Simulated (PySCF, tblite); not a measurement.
# C₄H₁₁F₃GeSi: geometry, infrared bands and NMR shifts

Wanted: the infrared bands and NMR shifts of C₄H₁₁F₃GeSi (`C[C@@]([SiH3])([GeH3])CC(F)(F)F`), by calculation.

Computed with tblite 0.8.0 and PySCF 2.14.0, with density-fitted response routines of our own, on a single molecule in the gas phase. Atoms are numbered from 0 throughout.

### Step 1. The molecule as given

20 atoms, charge 0, multiplicity 1; geometry from: force field or distance geometry start.

Bonds of the start (Å): C0–C1 1.50, C1–Si2 1.86, C1–Ge3 1.94, C1–C4 1.52, C4–C5 1.49, C5–F6 1.37, C5–F7 1.39, C5–F8 1.39, C0–H9 1.08, C0–H10 1.12, C0–H11 1.12, Si2–H12 1.47, Si2–H13 1.46, Si2–H14 1.49, Ge3–H15 1.58, Ge3–H16 1.55, Ge3–H17 1.55, C4–H18 1.11, C4–H19 1.12.

### Step 2. Relaxing the molecule with GFN2-xTB

What the job is given:

```
{"job": {"kind": "relax", "xc": "GFN2-xTB", "basis": "xTB"}, "charge": 0, "multiplicity": 1}
C      0.193000     0.577800    -1.536900
C     -0.311100     0.016800    -0.241400
Si    -2.167000     0.111500    -0.266200
Ge     0.135200    -1.860200    -0.031900
C      0.252600     0.740300     0.969500
C      1.740500     0.714000     1.054700
F      2.413500     1.274200    -0.004200
F      2.147500    -0.604300     1.176300
F      2.159600     1.377600     2.205300
H      1.235900     0.382900    -1.757500
H     -0.039000     1.675900    -1.506500
H     -0.480600     0.180300    -2.344700
H     -2.669400     0.095400    -1.649800
H     -2.674700    -1.015500     0.515600
H     -2.577000     1.430600     0.294500
H      0.379300    -2.114000     1.509000
H      1.481600    -2.224300    -0.712100
H     -0.996500    -2.827800    -0.453400
H     -0.175800     0.266700     1.873200
H     -0.052700     1.813000     0.903600
```

Launch:

```console
OMP_NUM_THREADS=1 python probes_run.py task.json out
```

One launch serves the whole session: the jobs run in the order shown.

What it wrote:

```text
step      E/eV     max force
  0    -871.01752    2.017
  1    -871.29752    1.227
  2    -871.42177    0.678
  3    -871.46236    0.395
  4    -871.49292    0.353
  5    -871.51047    0.392
  6    -871.53109    0.359
  7    -871.54738    0.399
  8    -871.56100    0.251
  9    -871.56916    0.195
 10    -871.57587    0.175
 11    -871.58309    0.279
 12    -871.59073    0.279
 13    -871.59655    0.158
 14    -871.60029    0.160
 15    -871.60350    0.136
 16    -871.60738    0.182
 17    -871.61171    0.165
 18    -871.61564    0.143
 19    -871.61905    0.147
 20    -871.62268    0.157
 21    -871.62692    0.182
 22    -871.63116    0.159
 23    -871.63478    0.145
 24    -871.63798    0.144
 25    -871.64109    0.168
 26    -871.64385    0.128
 27    -871.64577    0.127
 28    -871.64718    0.104
 29    -871.64868    0.102
 30    -871.65022    0.092
 31    -871.65142    0.070
 32    -871.65223    0.061
 33    -871.65298    0.074
 34    -871.65388    0.088
 35    -871.65483    0.064
 36    -871.65559    0.060
 37    -871.65622    0.061
 38    -871.65696    0.085
 39    -871.65800    0.104
 40    -871.65928    0.086
 41    -871.66056    0.070
 42    -871.66172    0.089
 43    -871.66295    0.094
 44    -871.66443    0.097
 45    -871.66608    0.089
 46    -871.66769    0.085
 47    -871.66921    0.104
 48    -871.67067    0.106
 49    -871.67198    0.085
 50    -871.67305    0.064
 51    -871.67398    0.067
 52    -871.67496    0.079
 53    -871.67605    0.080
 54    -871.67686    0.074
 55    -871.67753    0.074
 56    -871.67816    0.061
 57    -871.67900    0.063
 58    -871.67975    0.089
 59    -871.68096    0.097
 60    -871.68182    0.070
 61    -871.68237    0.062
 62    -871.68275    0.043
 63    -871.68308    0.055
 64    -871.68343    0.053
 65    -871.68379    0.050
 66    -871.68411    0.043
 67    -871.68439    0.041
 68    -871.68468    0.043
 69    -871.68505    0.045
 70    -871.68544    0.048
 71    -871.68572    0.046
 72    -871.68591    0.046
 73    -871.68611    0.048
 74    -871.68643    0.051
 75    -871.68688    0.063
 76    -871.68732    0.051
 77    -871.68763    0.043
 78    -871.68786    0.043
 79    -871.68811    0.034
 80    -871.68848    0.029
 81    -871.68862    0.028
 82    -871.68878    0.025
 83    -871.68888    0.021
 84    -871.68899    0.021
 85    -871.68907    0.020
 86    -871.68915    0.022
 87    -871.68925    0.023
 88    -871.68936    0.022
 89    -871.68945    0.022
 90    -871.68951    0.018
 91    -871.68954    0.014
 92    -871.68958    0.012
 93    -871.68962    0.013
 94    -871.68966    0.020
 95    -871.68970    0.023
 96    -871.68975    0.023
 97    -871.68982    0.021
 98    -871.68992    0.021
 99    -871.69003    0.022
100    -871.69013    0.019
101    -871.69021    0.023
102    -871.69029    0.024
103    -871.69038    0.018
104    -871.69047    0.020
105    -871.69055    0.020
106    -871.69060    0.018
107    -871.69066    0.016
108    -871.69073    0.015
109    -871.69081    0.019
110    -871.69089    0.019
111    -871.69096    0.019
112    -871.69106    0.021
113    -871.69121    0.027
114    -871.69146    0.036
115    -871.69183    0.047
116    -871.69227    0.048
117    -871.69245    0.130
118    -871.69326    0.065
119    -871.69391    0.057
120    -871.69169    0.405
121    -871.69575    0.108
122    -871.69675    0.051
123    -871.69777    0.147
124    -871.69851    0.109
125    -871.70125    0.119
126    -871.70307    0.081
127    -871.70356    0.277
128    -871.70669    0.067
129    -871.70804    0.063
130    -871.70953    0.279
131    -871.71128    0.094
132    -871.71241    0.085
133    -871.71659    0.079
134    -871.71758    0.063
135    -871.71841    0.060
136    -871.71903    0.051
137    -871.71944    0.037
138    -871.71985    0.047
139    -871.72020    0.052
140    -871.72066    0.040
141    -871.72112    0.040
142    -871.72153    0.043
143    -871.72186    0.054
144    -871.72215    0.048
145    -871.72245    0.037
146    -871.72283    0.046
147    -871.72331    0.049
148    -871.72384    0.060
149    -871.72426    0.043
150    -871.72452    0.031
151    -871.72470    0.028
152    -871.72488    0.038
153    -871.72507    0.040
154    -871.72522    0.025
155    -871.72534    0.024
156    -871.72545    0.026
157    -871.72559    0.028
158    -871.72574    0.027
159    -871.72584    0.016
160    -871.72590    0.015
161    -871.72595    0.014
162    -871.72600    0.014
163    -871.72605    0.012
164    -871.72609    0.011
165    -871.72613    0.014
166    -871.72615    0.014
167    -871.72618    0.011
168    -871.72620    0.013
169    -871.72622    0.010
170    -871.72623    0.007
```

Hardware: 1 thread of Arm Neoverse N1, shared host.

Step by step: (not every step is listed)

```csv
step,energy from step 0 (eV),largest force (eV/Å)
0,0.0000,2.0168
1,-0.2800,1.2268
2,-0.4043,0.6779
3,-0.4448,0.3950
4,-0.4754,0.3530
5,-0.4930,0.3920
6,-0.5136,0.3593
7,-0.5299,0.3994
8,-0.5435,0.2514
23,-0.6173,0.1452
38,-0.6394,0.0852
53,-0.6585,0.0797
68,-0.6672,0.0434
83,-0.6714,0.0207
98,-0.6724,0.0213
113,-0.6737,0.0271
128,-0.6892,0.0665
143,-0.7043,0.0539
158,-0.7082,0.0271
165,-0.7086,0.0139
166,-0.7086,0.0140
167,-0.7087,0.0112
168,-0.7087,0.0131
169,-0.7087,0.0104
170,-0.7087,0.0067
```

Close pairs (by a distance rule), those that changed most:

```csv
bond,before (Å),after (Å),change (Å)
Ge3–H15,1.581,1.495,-0.086
C1–Ge3,1.941,2.000,+0.059
C1–Si2,1.858,1.917,+0.058
Ge3–H16,1.552,1.494,-0.057
C5–F8,1.393,1.343,-0.050
Ge3–H17,1.547,1.502,-0.045
C5–F6,1.374,1.339,-0.035
C5–F7,1.385,1.350,-0.035
```

The end geometry stands in the next job.

### Step 3. Vibrational analysis with GFN2-xTB

What the job is given:

```
{"job": {"kind": "ir", "xc": "GFN2-xTB", "basis": "xTB"}, "charge": 0, "multiplicity": 1}
C      0.055800     0.675830    -1.591119
C     -0.321089     0.068533    -0.239348
Si    -2.229226     0.074942    -0.059877
Ge     0.295177    -1.833825    -0.202923
C      0.276567     0.885586     0.906953
C      1.714048     0.544559     1.214398
F      2.512435     0.489530     0.141332
F      1.822289    -0.661046     1.811503
F      2.275771     1.426753     2.057202
H      1.132968     0.674325    -1.753434
H     -0.297097     1.705106    -1.671855
H     -0.399726     0.099854    -2.396197
H     -2.814609    -0.662866    -1.176531
H     -2.580671    -0.533559     1.225179
H     -2.669002     1.473265    -0.080563
H     -0.014858    -2.514326     1.091363
H      1.741732    -2.007648    -0.534979
H     -0.473890    -2.560900    -1.268981
H     -0.264404     0.710883     1.840927
H      0.232635     1.955683     0.683912
```

What it wrote:

```text
mode    cm-1     km/mol
  1      60.0      0.80
  2     102.7      0.83
  3     129.0      3.62
  4     137.6      0.05
  5     145.9      2.77
  6     203.9      2.12
  7     220.8      0.72
  8     229.4      0.93
  9     248.5      0.92
 10     260.3      1.26
 11     283.8      2.40
 12     355.3     14.13
 13     362.2      1.48
 14     458.6      9.21
 15     477.3     11.16
 16     488.4     10.73
 17     515.6     24.66
 18     531.1     28.54
 19     561.1    115.06
 20     586.0      7.44
 21     605.2     67.71
 22     758.2     69.92
 23     770.5    381.03
 24     774.8    301.07
 25     777.4     97.32
 26     800.9    244.24
 27     834.2    122.23
 28     859.0    133.55
 29     882.5     34.58
 30     897.0    105.20
 31     963.4     44.39
 32    1005.7    158.33
 33    1052.6    286.04
 34    1102.0     40.68
 35    1135.8     24.42
 36    1154.2     36.29
 37    1194.1    135.27
 38    1231.6     52.03
 39    1314.1     33.10
 40    1429.7      3.85
 41    1449.7      3.93
 42    1502.4      3.11
 43    1507.0      4.70
 44    1965.2    147.38
 45    2048.8    416.36
 46    2077.2    418.14
 47    2247.3    319.24
 48    2252.9    273.69
 49    2286.6    305.18
 50    2959.3     18.02
 51    2967.6     13.96
 52    2983.5     53.36
 53    3002.7     31.31
 54    3017.1     15.22
```

Which atoms move in the most intense modes:

```
cm⁻¹  km/mol                         atoms
 770   381.0            H12 36 %, H14 33 %
 775   301.1  H14 34 %, H13 25 %, H15 11 %
1053   286.0              C5 64 %, F8 17 %
2049   416.4  H17 45 %, H16 30 %, H15 24 %
2077   418.1            H15 51 %, H16 47 %
2247   319.2                      H14 97 %
2253   273.7                      H13 96 %
2287   305.2                      H12 96 %
```

### Step 4. NMR shieldings: PBE0/pcSseg-1

Settings changed since step 3:

```diff
@@ -1,2 +1,2 @@
-{"job": {"kind": "ir", "xc": "GFN2-xTB", "basis": "xTB"}, "charge": 0, "multiplicity": 1}
+{"job": {"kind": "nmr", "xc": "PBE0", "basis": "pcSseg-1"}, "charge": 0, "multiplicity": 1}
 C      0.055800     0.675830    -1.591119
```

Method: GIAO PBE0/pcSseg-1 NMR shielding, non-relativistic, gas phase.

What it wrote:

```text
coarse grid: 77640 points
cycle   1  E = -2823.7653432155  dE =  3.588e-01  |g| = 1.207e+00  |ddm| = 4.019e+00
cycle   2  E = -2823.6301628723  dE =  1.352e-01  |g| = 1.512e+00  |ddm| = 1.306e+00
cycle   3  E = -2823.9330413685  dE = -3.029e-01  |g| = 1.430e-01  |ddm| = 8.247e-01
cycle   4  E = -2823.9357761301  dE = -2.735e-03  |g| = 5.635e-02  |ddm| = 1.047e-01
cycle   5  E = -2823.9361508582  dE = -3.747e-04  |g| = 6.836e-03  |ddm| = 3.588e-02
cycle   6  E = -2823.9361597566  dE = -8.898e-06  |g| = 1.823e-03  |ddm| = 1.056e-02
final grid: 163704 points
cycle   7  E = -2823.9362475548  dE =  1.121e-07  |g| = 2.313e-03  |ddm| = 6.402e-03
cycle   8  E = -2823.9362464747  dE =  1.080e-06  |g| = 3.289e-03  |ddm| = 5.777e-03
cycle   9  E = -2823.9362487993  dE = -2.325e-06  |g| = 2.771e-04  |ddm| = 3.122e-03
cycle  10  E = -2823.9362488189  dE = -1.958e-08  |g| = 5.024e-05  |ddm| = 4.016e-04
cycle  11  E = -2823.9362488193  dE = -3.893e-10  |g| = 5.646e-06  |ddm| = 4.192e-05
converged SCF energy = -2823.9362488193

GIAO shielding tensors (ppm)
atom      isotropic    diamagn.    paramagn.     s11        s22        s33       span
  0 C      162.625     247.135     -84.510    143.100    157.583    187.193     44.093
  1 C      179.502     252.118     -72.616    169.354    181.668    187.484     18.130
  2 Si     398.778     881.184    -482.405    357.059    368.278    470.998    113.939
  3 Ge    1529.155    2757.114   -1227.959   1425.998   1479.826   1681.642    255.644
  4 C      143.146     250.840    -107.695    125.715    143.641    160.081     34.366
  5 C       49.566     243.734    -194.168     43.832     46.063     58.801     14.970
  6 F      257.162     476.528    -219.365    175.715    269.202    326.571    150.856
  7 F      240.771     476.570    -235.799    155.589    246.680    320.043    164.454
  8 F      243.173     470.084    -226.911    154.487    234.918    340.113    185.627
  9 H       29.550      31.059      -1.508     23.947     29.295     35.409     11.462
 10 H       30.588      31.019      -0.431     26.141     27.605     38.018     11.877
 11 H       30.383      31.263      -0.880     25.582     27.888     37.679     12.096
 12 H       27.793      30.193      -2.400     23.888     25.919     33.573      9.686
 13 H       27.768      30.118      -2.350     23.766     26.054     33.484      9.718
 14 H       27.871      29.936      -2.065     24.178     25.775     33.659      9.480
 15 H       27.860      30.660      -2.800     21.596     22.806     39.178     17.582
 16 H       27.743      30.404      -2.661     20.512     24.470     38.246     17.734
 17 H       28.262      30.919      -2.658     21.128     23.587     40.071     18.943
 18 H       29.383      31.572      -2.188     24.277     29.459     34.414     10.138
 19 H       29.573      31.554      -1.982     24.751     29.172     34.795     10.044
```

Wall time 1.8 min (1 thread of Arm Neoverse N1, shared host); peak memory 1.1 GiB.

The references, computed at this level on geometries of the same kind, shield at (ppm): 1H TMS 31.72, 13C TMS 186.9, 29Si TMS 349.2, 19F CFCl3 170.9, 73Ge GeMe4 1331. Their shielding less the atom's gives the shift. The references are single molecules in the gas phase, so shifts against H2O, NH3, PH3, H3PO4 or CFCl3 are not on the usual liquid scales and can be off by tens of ppm. Atoms listed in one row are averaged.

| atoms | environment | σ (ppm) | δ (ppm) |
| --- | --- | --- | --- |
| C5 | CF3 carbon | 49.6 | 137.4 |
| C4 | sp3 CH2 | 143.1 | 43.8 |
| C0 | methyl carbon | 162.6 | 24.3 |
| C1 | fully substituted sp3 carbon bonded to Ge and Si | 179.5 | 7.4 |
| H12, H13, H14 | hydrogen on a silicon bonded to C | 27.81 | 3.91 |
| H15, H16, H17 | hydrogen on a germanium bonded to C | 27.96 | 3.76 |
| H18 | hydrogen on an sp3 CH2 | 29.38 | 2.33 |
| H19 | hydrogen on an sp3 CH2 | 29.57 | 2.14 |
| H9, H10, H11 | hydrogen on a methyl carbon | 30.17 | 1.54 |
| Si2 | silicon bonded to C, 3 H | 398.8 | -49.6 |
| Ge3 | germanium bonded to C, 3 H | 1529 | -198 |
| F6, F7, F8 | fluorine of a CF3 group | 247.0 | -76.1 |

The run also stored atomic charges by several schemes (e):

```
     atoms  Mulliken    IAO  Hirshfeld  ESP fit
        C0     -0.15  -0.42      -0.13    -0.56
        C1     -1.00  -0.43      -0.13     0.15
       Si2      0.53   0.59       0.30     0.29
       Ge3      0.27   0.44       0.26     0.17
        C4     -0.15  -0.30      -0.10    -0.57
        C5      0.80   0.80       0.26     0.72
F6, F7, F8     -0.27  -0.28      -0.08    -0.22
```

Mayer bond orders: C0–C1 0.99, C1–Si2 0.86, C1–Ge3 0.83, C1–C4 0.96, C4–C5 1.04, C5–F6 0.98, C5–F7 0.95, C5–F8 1.00.

### Step 5. Outcome

| quantity | value |
| --- | --- |
| strongest single infrared mode (GFN2-xTB) | 2077 cm⁻¹, 418 km/mol |
| zero-point energy (GFN2-xTB) | 83.2 kcal/mol |
| 13C shifts against TMS (PBE0/pcSseg-1) | 137.4, 43.8, 24.3, 7.4 ppm |
| 1H shifts against TMS (PBE0/pcSseg-1, means over atoms taken as alike) | 3.91, 3.76, 2.33, 2.14, 1.54 ppm |
| 29Si shifts against TMS (PBE0/pcSseg-1) | -49.6 ppm |
| 73Ge shifts against GeMe4 (PBE0/pcSseg-1) | -198 ppm |
| 19F shifts against CFCl3 (PBE0/pcSseg-1, means over atoms taken as alike) | -76.1 ppm |

In words: Relaxing lowered the energy by 0.709 eV in 170 steps; the close pair that moved most is Ge3–H15, from 1.581 to 1.495 Å. No mode is imaginary among the 54: a minimum at this level. The strongest single mode, at 2077 cm⁻¹, moves mainly H15 and H16. GFN2-xTB is a fitted tight-binding method: band positions and strengths are rough. Its intensities can rank the bands wrongly. At PBE0/pcSseg-1: The widest tensor belongs to Ge3: span 256 ppm, with a paramagnetic part of -1228 ppm. Spin-orbit coupling is left out, which matters for shieldings and couplings at and beside the heavy atoms.
